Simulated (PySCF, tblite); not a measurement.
# C₂H₇NSi: changes of charge, part 3 of 3

tblite 0.8.0 and PySCF 2.14.0. Atoms count from 0. The steps go on from the part before.

## Step 17: Optimising the geometry at PBE0-D3(BJ)/ma-def2-SVP

This step treats C₂H₇NSi− (doublet), labelled `[CH2][CH-][SiH2]N` (the label fixes atoms and charge, not where charge and spin sit).

What the job is given:

```
{"job": {"xc": "PBE0", "basis": "ma-def2-SVP", "d3": "d3bj", "grid": 1, "kind": "geom"}, "charge": -1, "multiplicity": 2}
C      2.137764    -0.441820    -0.072521
C      0.899076     0.120178    -0.404735
Si    -0.688585    -0.329956     0.345103
N     -1.998662     0.609347    -0.411211
H      3.047380    -0.177894    -0.598160
H      2.262226    -0.998993     0.846023
H      0.878733     0.654327    -1.357210
H     -1.398262    -1.683139     0.364563
H     -0.720138    -0.060539     1.852055
H     -1.663309     1.487372    -0.782503
H     -2.725083     0.837855     0.254533
```

The log of the run:

```text
step   0  E = -424.16500352  max force = 0.009543
step   1  E = -424.16996483  max force = 0.013048
step   2  E = -424.17338691  max force = 0.007771
step   3  E = -424.17558927  max force = 0.005942
step   4  E = -424.17673511  max force = 0.005678
step   5  E = -424.17714188  max force = 0.003039
step   6  E = -424.17726133  max force = 0.001232
step   7  E = -424.17729190  max force = 0.001291
step   8  E = -424.17731068  max force = 0.000742
step   9  E = -424.17732711  max force = 0.000600
step  10  E = -424.17733742  max force = 0.000533
step  11  E = -424.17734154  max force = 0.000411
optimisation converged
```

Wall time 1.8 min (1 thread of Arm Neoverse N1, shared host); peak memory 0.44 GiB.

Relaxation path:

```tsv
step	energy from step 0 (eV)	largest force component (eV/Å)
0	0.0000	0.4907
1	-0.1350	0.6710
2	-0.2281	0.3996
3	-0.2881	0.3056
4	-0.3192	0.2920
5	-0.3303	0.1563
6	-0.3336	0.0634
7	-0.3344	0.0664
8	-0.3349	0.0382
9	-0.3353	0.0309
10	-0.3356	0.0274
11	-0.3357	0.0211
```

Close pairs (by a distance rule), those that changed most:

```tsv
bond	before (Å)	after (Å)	change (Å)
Si2–N3	1.781	1.758	-0.023
C1–Si2	1.813	1.831	+0.018
Si2–H8	1.531	1.513	-0.018
C0–C1	1.400	1.384	-0.016
C0–H5	1.082	1.096	+0.015
C0–H4	1.083	1.096	+0.013
N3–H10	1.011	1.023	+0.011
C1–H6	1.092	1.101	+0.009
```

The final coordinates are the input of the step that follows.

```tsv
at the end point	value
point group (found at 0.08 Å tolerance)	C1
rotational constants (GHz, main isotopes)	16.307, 2.946, 2.765
⟨S²⟩	0.755
```

## Step 18: Harmonic vibrations (C₂H₇NSi− (doublet), [CH2][CH-][SiH2]N): PBE0-D3(BJ)/ma-def2-SVP

What the job is given:

```
{"job": {"xc": "PBE0", "basis": "ma-def2-SVP", "d3": "d3bj", "grid": 2, "kind": "hessian"}, "charge": -1, "multiplicity": 2}
C      2.077644    -0.475276    -0.222892
C      0.779909    -0.296530    -0.668665
Si    -0.753654    -0.275164     0.330796
N     -1.742422     1.153635     0.065050
H      2.920178    -0.583489    -0.916128
H      2.324092    -0.488922     0.845272
H      0.634188    -0.286742    -1.760111
H     -1.760344    -1.355640    -0.040009
H     -0.370926    -0.533311     1.771950
H     -1.351525     2.062988     0.298534
H     -2.727161     1.093485     0.334084
```

The log of the run:

```text
coarse grid: 9200 points
cycle   1  E = -423.9899346171  dE =  1.591e-01  |g| = 4.519e-01  |ddm| = 2.512e+00
cycle   2  E = -423.6617722712  dE =  3.282e-01  |g| = 8.244e-01  |ddm| = 1.823e+01
cycle   3  E = -424.1181121911  dE = -4.563e-01  |g| = 9.451e-02  |ddm| = 1.614e+01
cycle   4  E = -424.1215631845  dE = -3.451e-03  |g| = 9.293e-02  |ddm| = 4.005e+00
cycle   5  E = -424.1264265158  dE = -4.863e-03  |g| = 2.764e-02  |ddm| = 2.753e-01
cycle   6  E = -424.1269336352  dE = -5.071e-04  |g| = 1.595e-02  |ddm| = 4.607e-01
cycle   7  E = -424.1271878356  dE = -2.542e-04  |g| = 6.802e-03  |ddm| = 8.482e-01
cycle   8  E = -424.1272510281  dE = -6.319e-05  |g| = 3.130e-03  |ddm| = 6.651e-01
cycle   9  E = -424.1272661744  dE = -1.515e-05  |g| = 1.244e-03  |ddm| = 3.443e-01
cycle  10  E = -424.1272717984  dE = -5.624e-06  |g| = 5.209e-04  |ddm| = 2.977e-01
final grid: 82944 points
cycle  11  E = -424.1773478042  dE = -4.202e-05  |g| = 3.944e-03  |ddm| = 6.830e-01
cycle  12  E = -424.1773428916  dE =  4.913e-06  |g| = 6.007e-03  |ddm| = 2.611e-01
cycle  13  E = -424.1773600989  dE = -1.721e-05  |g| = 3.508e-04  |ddm| = 4.699e-02
cycle  14  E = -424.1773606697  dE = -5.708e-07  |g| = 7.264e-04  |ddm| = 7.242e-02
cycle  15  E = -424.1773611251  dE = -4.554e-07  |g| = 2.799e-04  |ddm| = 1.374e-02
cycle  16  E = -424.1773612671  dE = -1.419e-07  |g| = 1.472e-04  |ddm| = 2.168e-02
cycle  17  E = -424.1773612992  dE = -3.213e-08  |g| = 4.893e-05  |ddm| = 8.561e-03
cycle  18  E = -424.1773613022  dE = -3.039e-09  |g| = 2.215e-05  |ddm| = 2.259e-03
cycle  19  E = -424.1773613037  dE = -1.443e-09  |g| = 1.151e-05  |ddm| = 2.443e-03
cycle  20  E = -424.1773613043  dE = -6.130e-10  |g| = 4.715e-06  |ddm| = 2.506e-03
cycle  21  E = -424.1773613044  dE = -1.247e-10  |g| = 2.744e-06  |ddm| = 1.521e-03
cycle  22  E = -424.1773613045  dE = -2.126e-11  |g| = 1.924e-06  |ddm| = 4.719e-04
converged SCF energy = -424.1773613045

mode    cm-1
  1      61.6
  2     183.2
  3     226.6
  4     300.8
  5     378.1
  6     412.3
  7     542.1
  8     629.2
  9     648.2
 10     690.1
 11     756.4
 12     778.3
 13     849.3
 14     869.4
 15     933.9
 16     987.3
 17    1203.0
 18    1312.4
 19    1480.7
 20    1505.4
 21    2042.9
 22    2105.8
 23    3113.0
 24    3128.8
 25    3214.2
 26    3474.7
 27    3628.7
ZPE 212.074  H(298)-E 232.453  G(298)-E 133.514 kJ/mol  S 331.84 J/(mol K)
```

Wall time 8 min (1 thread of Arm Neoverse N1, shared host); peak memory 1.8 GiB.

Zero-point energy 212.07 kJ/mol (xTB gave 201.37).

## Step 19: Single point (C2H7NSi): B3LYP-D3(BJ)/ma-def2-TZVP

Geometry: PBE0-D3(BJ)/ma-def2-SVP, that of another charge or spin state.

Settings changed since step 18:

```diff
@@ -1,2 +1,2 @@
-{"job": {"xc": "PBE0", "basis": "ma-def2-SVP", "d3": "d3bj", "grid": 2, "kind": "hessian"}, "charge": -1, "multiplicity": 2}
+{"job": {"kind": "sp", "xc": "B3LYP", "basis": "ma-def2-TZVP", "d3": "d3bj", "grid": 2}, "charge": 0, "multiplicity": 1}
 C      2.077644    -0.475276    -0.222892
```

The log of the run:

```text
coarse grid: 9200 points
cycle   1  E = -424.7174058544  dE =  5.877e-02  |g| = 5.279e-01  |ddm| = 2.335e+00
cycle   2  E = -424.6378619202  dE =  7.954e-02  |g| = 7.868e-01  |ddm| = 1.426e+00
cycle   3  E = -424.7781097490  dE = -1.402e-01  |g| = 9.040e-02  |ddm| = 1.068e+00
cycle   4  E = -424.7797182516  dE = -1.609e-03  |g| = 4.300e-02  |ddm| = 9.175e-02
cycle   5  E = -424.7801564375  dE = -4.382e-04  |g| = 1.563e-02  |ddm| = 3.348e-02
cycle   6  E = -424.7802143322  dE = -5.789e-05  |g| = 4.208e-03  |ddm| = 1.137e-02
cycle   7  E = -424.7802189694  dE = -4.637e-06  |g| = 3.715e-04  |ddm| = 3.464e-03
final grid: 82944 points
cycle   8  E = -424.7717808014  dE = -2.561e-05  |g| = 5.538e-03  |ddm| = 4.259e-02
cycle   9  E = -424.7717741422  dE =  6.659e-06  |g| = 7.822e-03  |ddm| = 1.066e-02
cycle  10  E = -424.7717876226  dE = -1.348e-05  |g| = 7.181e-04  |ddm| = 6.866e-03
cycle  11  E = -424.7717877303  dE = -1.077e-07  |g| = 2.251e-04  |ddm| = 6.790e-04
cycle  12  E = -424.7717877431  dE = -1.281e-08  |g| = 3.222e-05  |ddm| = 1.808e-04
cycle  13  E = -424.7717877433  dE = -2.361e-10  |g| = 1.651e-05  |ddm| = 4.833e-05
converged SCF energy = -424.7717877433
```

Run time: 9.9 s. Hardware: 1 thread of Arm Neoverse N1, shared host; peak memory 0.62 GiB.

## Step 20: Single point (C2H7NSi− (doublet), [CH2][CH-][SiH2]N): B3LYP-D3(BJ)/ma-def2-TZVP

Geometry: PBE0-D3(BJ)/ma-def2-SVP.

Settings changed since step 19:

```diff
@@ -1,2 +1,2 @@
-{"job": {"kind": "sp", "xc": "B3LYP", "basis": "ma-def2-TZVP", "d3": "d3bj", "grid": 2}, "charge": 0, "multiplicity": 1}
+{"job": {"kind": "sp", "xc": "B3LYP", "basis": "ma-def2-TZVP", "d3": "d3bj", "grid": 2}, "charge": -1, "multiplicity": 2}
 C      2.077644    -0.475276    -0.222892
```

The log of the run:

```text
final grid: 82944 points
cycle   1  E = -424.5678246024  dE =  1.462e-01  |g| = 5.028e-01  |ddm| = 1.612e+01
cycle   2  E = -423.3820656840  dE =  1.186e+00  |g| = 1.371e+00  |ddm| = 1.617e+01
cycle   3  E = -424.7138618591  dE = -1.332e+00  |g| = 2.887e-01  |ddm| = 3.627e+00
cycle   4  E = -424.7563301721  dE = -4.247e-02  |g| = 7.453e-02  |ddm| = 4.501e+00
cycle   5  E = -424.7584323667  dE = -2.102e-03  |g| = 1.607e-02  |ddm| = 4.743e-01
cycle   6  E = -424.7585985603  dE = -1.662e-04  |g| = 6.589e-03  |ddm| = 2.349e-01
cycle   7  E = -424.7586226565  dE = -2.410e-05  |g| = 3.992e-03  |ddm| = 2.828e-01
cycle   8  E = -424.7586354294  dE = -1.277e-05  |g| = 1.960e-03  |ddm| = 1.189e-01
cycle   9  E = -424.7586405846  dE = -5.155e-06  |g| = 6.695e-04  |ddm| = 1.651e-01
cycle  10  E = -424.7586422451  dE = -1.661e-06  |g| = 2.060e-04  |ddm| = 1.739e-01
cycle  11  E = -424.7586427330  dE = -4.879e-07  |g| = 1.761e-04  |ddm| = 1.081e-01
cycle  12  E = -424.7586429773  dE = -2.442e-07  |g| = 5.838e-05  |ddm| = 9.589e-02
cycle  13  E = -424.7586430428  dE = -6.546e-08  |g| = 3.441e-05  |ddm| = 5.428e-02
cycle  14  E = -424.7586430602  dE = -1.740e-08  |g| = 2.212e-05  |ddm| = 2.544e-02
cycle  15  E = -424.7586430677  dE = -7.545e-09  |g| = 1.264e-05  |ddm| = 1.871e-02
converged SCF energy = -424.7586430677
```

It took 27 s on 1 thread of Arm Neoverse N1, shared host; peak memory 0.63 GiB.

## Step 21: Changes of charge: B3LYP-D3(BJ)/ma-def2-TZVP

This step combines the energies above: geometries from PBE0-D3(BJ)/ma-def2-SVP, zero-point and thermal terms from PBE0-D3(BJ)/ma-def2-SVP.

What the job is given:

```
{"job": {"kind": "rx", "dirs": [1, -1], "geom": {"xc": "PBE0", "basis": "ma-def2-SVP", "d3": "d3bj", "grid": 1}, "hess": 1, "level": {"xc": "B3LYP", "basis": "ma-def2-TZVP", "d3": "d3bj"}}, "charge": 0, "multiplicity": 1}
C      2.047081    -0.213487     0.005776
C      0.854000    -0.270884    -0.600491
Si    -0.759065    -0.389310     0.335399
N     -1.816762     0.901659    -0.142063
H      2.987579    -0.152152    -0.553744
H      2.137563    -0.228047     1.098441
H      0.827128    -0.248588    -1.698635
H     -1.504095    -1.646279     0.020415
H     -0.390364    -0.411302     1.791676
H     -1.539641     1.873356    -0.067388
H     -2.823133     0.796432    -0.101523
```

Output (the driver's rows laid out field by field):

```text
ionisation and electron attachment, B3LYP-D3(BJ)/ma-def2-TZVP // PBE0-D3(BJ)/ma-def2-SVP

row 1
  change                  oxidation
  charge                  1
  multiplicity            2
  vertical_ev             9.3482
  vertical_s2             0.758
  formula                 C2H7NSi
  smiles                  [CH2][CH+][SiH2]N
  kept                    yes
  pieces                  1
  point_group             C1
  adiabatic_electronic_ev 8.875
  adiabatic_ev            8.8524
  free_energy_ev          8.8412
  s2                      0.761
  bonds_moved             2 3 1.736 1.79; 2 8 1.502 1.478; 2 7 1.495 1.477; 1 2 1.869 1.884
  spin_on                 3 N 0.65; 0 C 0.227; 1 C 0.17
  charge_moved            3 N 0.33; 0 C 0.114; 8 H 0.107; 7 H 0.084
  vertical_back_ev        8.1305
  relaxation_parent_ev    0.7445
  relaxation_ion_ev       0.4732
  reorganisation_ev       1.2177

row 2
  change                  reduction
  charge                  -1
  multiplicity            2
  vertical_ev             -0.533
  vertical_s2             0.751
  formula                 C2H7NSi
  smiles                  [CH2][CH-][SiH2]N
  kept                    yes
  pieces                  1
  point_group             C1
  adiabatic_electronic_ev -0.5327
  adiabatic_ev            -0.4085
  free_energy_ev          -0.3867
  s2                      0.753
  bonds_moved             0 1 1.34 1.384; 1 2 1.869 1.831; 2 7 1.495 1.523; 2 3 1.736 1.758
  spin_on                 0 C 0.416; 2 Si 0.181; 1 C 0.168; 3 N 0.112
  charge_moved            0 C -0.268; 1 C -0.176; 2 Si -0.164; 3 N -0.093
  vertical_back_ev        -0.3577
  relaxation_parent_ev    0.175
  relaxation_ion_ev       0.0003
  reorganisation_ev       0.1753
```

Run time: 27 min. Hardware: 1 thread of Arm Neoverse N1, shared host; peak memory 0.63 GiB.

Energy taken up on oxidation, or given off on reduction (eV; adiabatic with zero-point energy):

```tsv
change	product	vertical	adiabatic	free energy	reorganisation	⟨S²⟩
oxidation (multiplicity 2)	[CH2][CH+][SiH2]N	9.35	8.85	8.84	1.22	0.76
reduction (multiplicity 2)	[CH2][CH-][SiH2]N	-0.53	-0.41	-0.39	0.18	0.75
```

On oxidation to multiplicity 2 charge changes most on N3 (+0.33 e), C0 (+0.11 e), H8 (+0.11 e); the spin sits on N3 (0.65), C0 (0.23), C1 (0.17); the bond Si2–N3 goes from 1.736 to 1.790 Å.

On reduction to multiplicity 2 charge changes most on C0 (-0.27 e), C1 (-0.18 e), Si2 (-0.16 e); the spin sits on C0 (0.42), Si2 (0.18), C1 (0.17); the bond C0–C1 goes from 1.340 to 1.384 Å.

## Step 22: Outcome

This closing draws on all 3 parts.

| quantity | value |
| --- | --- |
| strongest single infrared mode (GFN2-xTB) | 2156 cm⁻¹, 418 km/mol |
| zero-point energy (GFN2-xTB) | 51.8 kcal/mol |
| point group | C1 |
| rotational constants (main isotopes) | 15.26, 3.10, 2.87 GHz |
| ionisation energy (B3LYP-D3(BJ)/ma-def2-TZVP) | vertical 9.35 eV, adiabatic 8.85 eV |
| electron affinity (B3LYP-D3(BJ)/ma-def2-TZVP) | vertical -0.53 eV, adiabatic -0.41 eV (unbound: the value hangs on the basis) |

In words: No mode is imaginary among the 27: a minimum at this level. The strongest single mode, at 2156 cm⁻¹, moves mainly H8. Unscaled tight-binding wavenumbers are off by several per cent, some by more. Its intensities can rank the bands wrongly. Over 5 steps the energy fell by 0.098 eV; of the close pairs, Si2–H7 changed most, 1.466 to 1.495 Å (PBE0/ma-def2-SVP). At B3LYP-D3(BJ)/ma-def2-TZVP, relaxation with the zero-point term after oxidation moves the energy taken up from 9.35 eV (vertical) to 8.85 eV (adiabatic, with zero-point energy). 
